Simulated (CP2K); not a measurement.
# PM6 run of AlAsH3F (SMILES [F][AlH][AsH2])

Aim: the energy change on altering one bond length of AlAsH3F at PM6, from 2 runs. 

The calculation is run with CP2K 2026.2.

3 further runs of the same task are left out: 1 that didn't finish, 2 set aside as unsound or not needed.

## (1) The molecule

The species is AlAsH3F (6 atoms), meant as a singlet with charge 0. As SMILES, `[F][AlH][AsH2]`. Geometry: a GFN2-xTB relaxation, a rough one for these elements and not checked as a minimum. This is one conformer, not always the lowest.

Bond lengths: F1–Al2 1.657 Å, Al2–As3 2.399 Å, Al2–H4 1.541 Å, As3–H5 1.518 Å, As3–H6 1.516 Å. Angles: F1–Al2–As3 121.4°, F1–Al2–H4 109.0°, As3–Al2–H4 129.5°, Al2–As3–H5 85.2°, Al2–As3–H6 82.9°, H5–As3–H6 88.6°.

## (2) The energy at PM6

Contents of molecule.pdb:

```
HETATM    1 F    MOL A   1      -0.400  -1.683   1.204  1.00  0.00           F
HETATM    2 Al   MOL A   1      -0.473  -0.772  -0.178  1.00  0.00          AL
HETATM    3 As   MOL A   1      -0.095   1.597  -0.137  1.00  0.00          AS
HETATM    4 H    MOL A   1      -0.773  -1.696  -1.374  1.00  0.00           H
HETATM    5 H    MOL A   1       1.255   1.263  -0.745  1.00  0.00           H
HETATM    6 H    MOL A   1       0.486   1.291   1.229  1.00  0.00           H
END
```

Contents of gas.inp:

```
&global
  project_name gas
  run_type ENERGY
  print_level MEDIUM
&end global
&force_eval
  method Quickstep
  &dft
    &qs
      method PM6
      eps_default 1.0E-10
      &se
        &coulomb
          cutoff [angstrom] 50
          rc_range [angstrom] 0
        &end coulomb
        &exchange
          cutoff [angstrom] 50
          rc_range [angstrom] 0
        &end exchange
      &end se
    &end qs
    &poisson
      periodic NONE
      poisson_solver ANALYTIC
    &end poisson
    &scf
      scf_guess ATOMIC
      eps_scf 1.0E-06
      max_scf 80
      added_mos 4
      &diagonalization
        algorithm STANDARD
      &end diagonalization
      &mixing
        method DIRECT_P_MIXING
        alpha 0.4
      &end mixing
    &end scf
    &print
      &moments
        periodic F
        reference COM
        max_moment 1
      &end moments
      &mo ON
        energies T
        occupation_numbers T
        ndigits 6
        &each
          qs_scf 0
        &end each
        add_last NUMERIC
      &end mo
      &hirshfeld OFF
      &end hirshfeld
    &end print
  &end dft
  &subsys
    &cell
      abc 12 13.3 12.6
      periodic NONE
    &end cell
    &topology
      coord_file_name molecule.pdb
      coord_file_format PDB
      conn_file_format OFF
      &center_coordinates
      &end center_coordinates
    &end topology
  &end subsys
&end force_eval
```

Started as:

```sh
$ OMP_NUM_THREADS=1 cp2k.psmp -i gas.inp -o gas.out
```

The log of the run:

```text
CP2K| version string:                                       CP2K version 2026.2
[...]
 GLOBAL| Method name                                                        CP2K
[...]
 GLOBAL| Run type                                                         ENERGY
[...]
                             - Atoms:                                          6
[...]
                             - Spherical basis functions:                     25
[...]
 Number of electrons:                                                         18
[...]
     1 P_Mix/Diag. 0.40E+00    0.0     0.88075823       -22.0060755048 -2.20E+01
[...]
    16 DIIS/Diag.  0.24E-06    0.0     0.00000050       -25.2456181081 -3.22E-11
  *** SCF run converged in    16 steps ***
  Core-core repulsion energy [eV]:                            587.29760421666754
  Core Hamiltonian energy [eV]:                             -1149.94501562776304
  Two-electron integral energy [eV]:                         -248.64158724870489
  Electronic energy [eV]:                                   -1274.26580925211533
  Total energy [eV]:                                         -686.96820503544791
  Atomic reference energy [eV]:                               687.06853886538693
  Heat of formation [kcal/mol]:                                 2.31375326778503
[...]
 SE_DIPOLE| Moment [Debye]         -0.72507014      -1.96361995       1.48350209
 SE_DIPOLE| Derivative [a.u.]       0.00000000       0.00000000       0.00000000
 ENERGY| Total FORCE_EVAL ( QS ) energy [hartree]            -25.245618108096703
[...]
```

Wall time 0.2 s (1 thread of Arm Neoverse V2, shared host).

## (3) The distorted shape

Contents of molecule.pdb:

```
HETATM    1 F    MOL A   1      -0.748  -1.500   0.384  1.00  0.00           F
HETATM    2 Al   MOL A   1      -0.822  -0.589  -0.998  1.00  0.00          AL
HETATM    3 As   MOL A   1      -0.443   1.780  -0.957  1.00  0.00          AS
HETATM    4 H    MOL A   1      -1.121  -1.513  -2.194  1.00  0.00           H
HETATM    5 H    MOL A   1       0.907   1.447  -1.565  1.00  0.00           H
HETATM    6 H    MOL A   1       0.486   1.291   1.229  1.00  0.00           H
END
```

Contents of qs.inp:

```
&FORCE_EVAL
    METHOD Quickstep
    &DFT
        CHARGE 0
        MULTIPLICITY 1
        &QS
            METHOD PM6
            EPS_DEFAULT 1.0E-10
            &SE
                &COULOMB
                    CUTOFF [angstrom] 50
                    RC_RANGE [angstrom] 0
                &END COULOMB
                &EXCHANGE
                    CUTOFF [angstrom] 50
                    RC_RANGE [angstrom] 0
                &END EXCHANGE
            &END SE
        &END QS
        &POISSON
            PERIODIC NONE
            POISSON_SOLVER ANALYTIC
        &END POISSON
        &SCF
            SCF_GUESS ATOMIC
            EPS_SCF 1.0E-06
            MAX_SCF 80
            ADDED_MOS 4
            &DIAGONALIZATION
                ALGORITHM STANDARD
            &END DIAGONALIZATION
            &MIXING
                METHOD DIRECT_P_MIXING
                ALPHA 0.4
            &END MIXING
        &END SCF
        &PRINT
            &MOMENTS
                PERIODIC F
                REFERENCE COM
                MAX_MOMENT 1
            &END MOMENTS
            &MO ON
                ENERGIES T
                OCCUPATION_NUMBERS T
                NDIGITS 6
                &EACH
                    QS_SCF 0
                &END EACH
                ADD_LAST NUMERIC
            &END MO
            &HIRSHFELD OFF
            &END HIRSHFELD
        &END PRINT
    &END DFT
    &SUBSYS
        &CELL
            ABC [angstrom] 12 13.3 13.4
            PERIODIC NONE
        &END CELL
        &TOPOLOGY
            COORD_FILE_NAME molecule.pdb
            COORD_FILE_FORMAT PDB
            CONN_FILE_FORMAT OFF
            &CENTER_COORDINATES
            &END CENTER_COORDINATES
        &END TOPOLOGY
    &END SUBSYS
&END FORCE_EVAL

&GLOBAL
    PROJECT qs
    RUN_TYPE ENERGY
    PRINT_LEVEL MEDIUM
&END GLOBAL
```

Started as:

```sh
$ OMP_NUM_THREADS=1 cp2k.psmp -i qs.inp > qs.out 2>&1
```

The log of the run:

```text
CP2K| version string:                                       CP2K version 2026.2
[...]
 GLOBAL| Method name                                                        CP2K
[...]
 GLOBAL| Run type                                                         ENERGY
[...]
                             - Atoms:                                          6
[...]
                             - Spherical basis functions:                     25
[...]
 Number of electrons:                                                         18
[...]
     1 P_Mix/Diag. 0.40E+00    0.0     0.88635264       -22.1313215333 -2.21E+01
[...]
    17 DIIS/Diag.  0.18E-06    0.0     0.00000046       -25.1260776452 -2.85E-12
  *** SCF run converged in    17 steps ***
  Core-core repulsion energy [eV]:                            571.80245202841775
  Core Hamiltonian energy [eV]:                             -1145.85264387878942
  Two-electron integral energy [eV]:                         -219.33030352325386
  Electronic energy [eV]:                                   -1255.51779564041635
  Total energy [eV]:                                         -683.71534361199861
  Atomic reference energy [eV]:                               687.06853886538693
  Heat of formation [kcal/mol]:                                77.32652565702644
[...]
 SE_DIPOLE| Moment [Debye]         -0.91841749      -1.91771235       1.22732757
 SE_DIPOLE| Derivative [a.u.]       0.00000000       0.00000000       0.00000000
 ENERGY| Total FORCE_EVAL ( QS ) energy [hartree]            -25.126077645156755
[...]
```

It took 0.2 s on 1 thread of Arm Neoverse V2, shared host.

## (4) Results

At PM6:

| quantity | value |
| --- | --- |
| first shape: total energy | -25.24562 Eh |
| first shape: dipole moment | 2.57 D |
| first shape: HOMO energy | -10.16 eV |
| first shape: LUMO energy | 0.86 eV |
| first shape: HOMO–LUMO gap | 11.01 eV |
| first shape: heat of formation | 2.3 kcal/mol |
| distorted shape: total energy | -25.12608 Eh |
| distorted shape: dipole moment | 2.46 D |
| distorted shape: HOMO energy | -9.01 eV |
| distorted shape: LUMO energy | -0.10 eV |
| distorted shape: HOMO–LUMO gap | 8.92 eV |
| distorted shape: heat of formation | 77.3 kcal/mol |
| energy change with the As3–H6 bond stretched from 1.516 to 2.425 Å | 3.253 eV |

With the As3–H6 bond stretched from 1.516 to 2.425 Å the energy rises by 3.25 eV (75 kcal/mol). The first shape isn't relaxed at this level, so the change isn't measured from a minimum.
